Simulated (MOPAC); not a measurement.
**C4H10O3 (diethylene glycol): PM6-DH+**

Aim: the vertical ionisation energy of C4H10O3 (diethylene glycol) at PM6-DH+, from 2 runs. 

The calculation is run with MOPAC 23.2.5.

5 further runs of the same task are left out: 2 that didn't finish, 3 set aside as unsound or not needed.

## 1. Starting point

C4H10O3 has 17 atoms, charge 0, and is taken as a singlet. SMILES: `OCCOCCO`. The shape was relaxed beforehand at PM6-DH+. This is a higher conformer, about 13 kJ/mol above the lowest found by a separate search.

Bond lengths: O1–C2 1.440 Å, C2–C3 1.535 Å, C3–O4 1.436 Å, O4–C5 1.453 Å, C5–C6 1.533 Å, C6–O7 1.426 Å, O1–H8 0.995 Å, C2–H9 1.106 Å, C2–H10 1.105 Å, C3–H11 1.102 Å, C3–H12 1.109 Å, C5–H13 1.101 Å, C5–H14 1.105 Å, C6–H15 1.107 Å, C6–H16 1.106 Å, O7–H17 1.007 Å. Some angles: O1–C2–C3 110.7°, C2–C3–O4 109.8°, C3–O4–C5 115.8°, O4–C5–C6 108.1°, C5–C6–O7 111.2°, O1–C2–H9 104.3°, O1–C2–H10 106.7°, C3–C2–H9 113.1°, C3–C2–H10 112.2°, C2–O1–H8 109.2°.

## 2. The harmonic vibrations at PM6-DH+

The input, c4h10o3.mop:

```
THERMO FORCE PM6-DH+ AUX(PRECISION=6) THREADS=1
frequencies of C4H10O3
OCCOCCO
O      0.050287 1     0.143466 1    -1.803289 1
C      0.247374 1    -1.190733 1    -1.299940 1
C     -0.741828 1    -1.495696 1    -0.166037 1
O     -1.151594 1    -0.272693 1     0.465350 1
C     -0.211022 1     0.294749 1     1.416518 1
C      0.171959 1     1.696759 1     0.927468 1
O      1.325895 1     1.653754 1     0.091097 1
H     -0.837705 1     0.478345 1    -1.503324 1
H      1.303219 1    -1.204806 1    -0.970220 1
H      0.122376 1    -1.875041 1    -2.158783 1
H     -0.332165 1    -2.206786 1     0.569180 1
H     -1.709995 1    -1.879427 1    -0.546155 1
H      0.678242 1    -0.342449 1     1.542921 1
H     -0.786071 1     0.330333 1     2.359751 1
H      0.488734 1     2.342899 1     1.768772 1
H     -0.666677 1     2.173427 1     0.387313 1
H      1.095969 1     1.184608 1    -0.769643 1
```

Command:

```
$ mopac c4h10o3.mop
```

c4h10o3.out, cut to the lines that bear on the results:

```text
MOPAC v23.2.5
PM6-DH+ CALCULATION RESULTS
[...]
           Empirical Formula: C4 H10 O3  =    17 atoms
      MOLECULAR POINT GROUP   :   C1
[...]
 DIPOLE           X         Y         Z       TOTAL
 POINT-CHG.     3.148     1.481     0.762     3.561
 HYBRID        -0.276     0.064     0.429     0.514
 SUM            2.872     1.545     1.192     3.472
          GRADIENT NORM =   0.01707
[...]
          ZERO POINT ENERGY      82.516 KCAL/MOL
[...]
 FREQUENCY            70.80         C  2 -- C  3         +12.1% (584.6%)      0.0%
[...]
 FREQUENCY           100.69         O  1 -- C  2         +21.8% (528.2%)      0.1%
[...]
 FREQUENCY          2720.03         C  5 -- H 14         +17.3% ( 41.0%)     97.3%
[...]
 FREQUENCY          2721.74         C  2 -- H  9         +18.2% ( 42.0%)     96.7%
[...]
 FREQUENCY          2724.95         C  3 -- H 12         +26.8% ( 51.0%)     97.0%
[...]
 FREQUENCY          2725.90         C  6 -- H 15         +24.4% ( 48.6%)     97.0%
[...]
   TEMP. (K)   PARTITION FUNCTION   H.O.F.    ENTHALPY  HEAT CAPACITY ENTROPY
                                   KCAL/MOL   CAL/MOLE    CAL/K/MOL  CAL/K/MOL
 298.00  VIB.     0.1196D+03                  3434.9890    23.7333    21.0334
         ROT.     0.2458D+06                   888.2803     2.9808    27.6467
         INT.     0.2939D+08                  4323.2693    26.7141    48.6801
         TRA.     0.1057D+28                  1480.4672     4.9680    39.8929
         TOT.                     -144.533    5803.7365    31.6822    88.5729
 200.00  VIB.     0.1799D+02                  1528.8910    15.4318    13.3869
         ROT.     0.1352D+06                   596.1613     2.9808    26.4580
[...]
           FORCE CONSTANT IN CARTESIAN COORDINATES (Millidynes/A)
    ATOM   CHEMICAL       X               Y               Z
   NUMBER   SYMBOL  FORCE CONSTANT  FORCE CONSTANT  FORCE CONSTANT
      1       O        6.125840        3.845090        1.038750
      2       C        6.855455        7.330317        6.409288
      3       C        6.958830        6.724453        6.734333
      4       O        3.522587        3.279206        6.552141
      5       C        7.042227        6.754899        6.355653
      6       C        6.623328        7.047659        6.929829
      7       O        0.737443        6.463897        3.818996
      8       H        1.565729        2.688358        0.389603
      9       H        1.033084        1.583169        2.845606
     10       H        1.069039        1.595433        2.776124
[...]
 * JOB ENDED NORMALLY *
[...]
```

Wall time 0.28 s (1 thread of Intel Xeon 6975P-C (Granite Rapids), shared host).

## 3. The doublet cation: a single-point energy at PM6-DH+

The input, input.mop:

```
PM6-DH+ UHF 1SCF DISP CHARGE=1 DOUBLET AUX(PRECISION=9) THREADS=1


O      0.050287 1     0.143466 1    -1.803289 1
C      0.247374 1    -1.190733 1    -1.299940 1
C     -0.741828 1    -1.495696 1    -0.166037 1
O     -1.151594 1    -0.272693 1     0.465350 1
C     -0.211022 1     0.294749 1     1.416518 1
C      0.171959 1     1.696759 1     0.927468 1
O      1.325895 1     1.653754 1     0.091097 1
H     -0.837705 1     0.478345 1    -1.503324 1
H      1.303219 1    -1.204806 1    -0.970220 1
H      0.122376 1    -1.875041 1    -2.158783 1
H     -0.332165 1    -2.206786 1     0.569180 1
H     -1.709995 1    -1.879427 1    -0.546155 1
H      0.678242 1    -0.342449 1     1.542921 1
H     -0.786071 1     0.330333 1     2.359751 1
H      0.488734 1     2.342899 1     1.768772 1
H     -0.666677 1     2.173427 1     0.387313 1
H      1.095969 1     1.184608 1    -0.769643 1
```

Command:

```
$ mopac input.mop
```

input.out, cut to the lines that bear on the results:

```text
MOPAC v23.2.5
PM6-DH+ CALCULATION RESULTS
[...]
           Empirical Formula: C4 H10 O3  =    17 atoms
      MOLECULAR POINT GROUP   :   C1
[...]
     SCF FIELD WAS ACHIEVED
[...]
                              SUM =         90.79255 KCAL/MOL = FINAL HEAT OF FORMATION
          No. OF HYDROGEN BONDS   =          1       (H-bond Energy < -1.0 Kcal/mol)
          TOTAL ENERGY            =      -1490.55362 EV
          ELECTRONIC ENERGY       =      -6286.63105 EV
          CORE-CORE REPULSION     =       4796.07743 EV
          COSMO AREA              =        137.54 SQUARE ANGSTROMS
          COSMO VOLUME            =        132.57 CUBIC ANGSTROMS
          IONIZATION POTENTIAL    =         14.641085 EV
          ALPHA SOMO LUMO (EV)    =        -14.786 -5.626
          BETA  SOMO LUMO (EV)    =        -14.641 -9.691
          NO. OF ALPHA ELECTRONS  =         22
          NO. OF BETA  ELECTRONS  =         21
[...]
              NET ATOMIC CHARGES AND DIPOLE CONTRIBUTIONS
  ATOM NO.   TYPE          CHARGE      No. of ELECS.   s-Pop       p-Pop
    1          O           0.116153        5.8838     1.86598     4.01786
    2          C          -0.210192        4.2102     1.15530     3.05490
    3          C          -0.069704        4.0697     1.11778     2.95192
    4          O          -0.408422        6.4084     1.86424     4.54418
    5          C          -0.107244        4.1072     1.12666     2.98058
    6          C          -0.072918        4.0729     1.11073     2.96219
    7          O          -0.446976        6.4470     1.83970     4.60728
    8          H           0.336355        0.6636     0.66365
    9          H           0.248836        0.7512     0.75116
   10          H           0.269732        0.7303     0.73027
   11          H           0.192265        0.8077     0.80773
   12          H           0.197729        0.8023     0.80227
[...]
 DIPOLE           X         Y         Z       TOTAL
 POINT-CHG.    -0.758    -4.261    -3.461     5.542
 HYBRID        -0.190     0.192    -0.618     0.675
 SUM           -0.948    -4.069    -4.079     5.839
[...]
                    (S**2)  =    0.765033
[...]
 * JOB ENDED NORMALLY *
[...]
```

It took 0.04 s on 1 thread of Intel Xeon 6975P-C (Granite Rapids), shared host.

## 4. Summary of results

Level: PM6-DH+.

| quantity | value |
| --- | --- |
| run 2, PM6-DH+: heat of formation | -144.5 kcal/mol |
| run 2, PM6-DH+: lowest harmonic wavenumber | 71 cm⁻¹ |
| run 2, PM6-DH+: highest harmonic wavenumber | 2726 cm⁻¹ |
| run 2, PM6-DH+: zero-point energy | 345.2 kJ/mol |
| doublet cation: total energy | -54.77684 Eh |
| doublet cation: HOMO energy (over α and β) | -14.64 eV |
| doublet cation: LUMO energy (over α and β) | -9.69 eV |
| doublet cation: dispersion energy | -5.61 kJ/mol |
| doublet cation: heat of formation | 90.8 kcal/mol |
| doublet cation: ⟨S²⟩ | 0.765 |
| vertical ionisation energy (to the doublet cation) | 10.205 eV |

**Reading.** Removing an electron at fixed nuclei costs 10.20 eV (235 kcal/mol). All 45 modes (run 2, PM6-DH+) are real, so the shape is a minimum at this level.
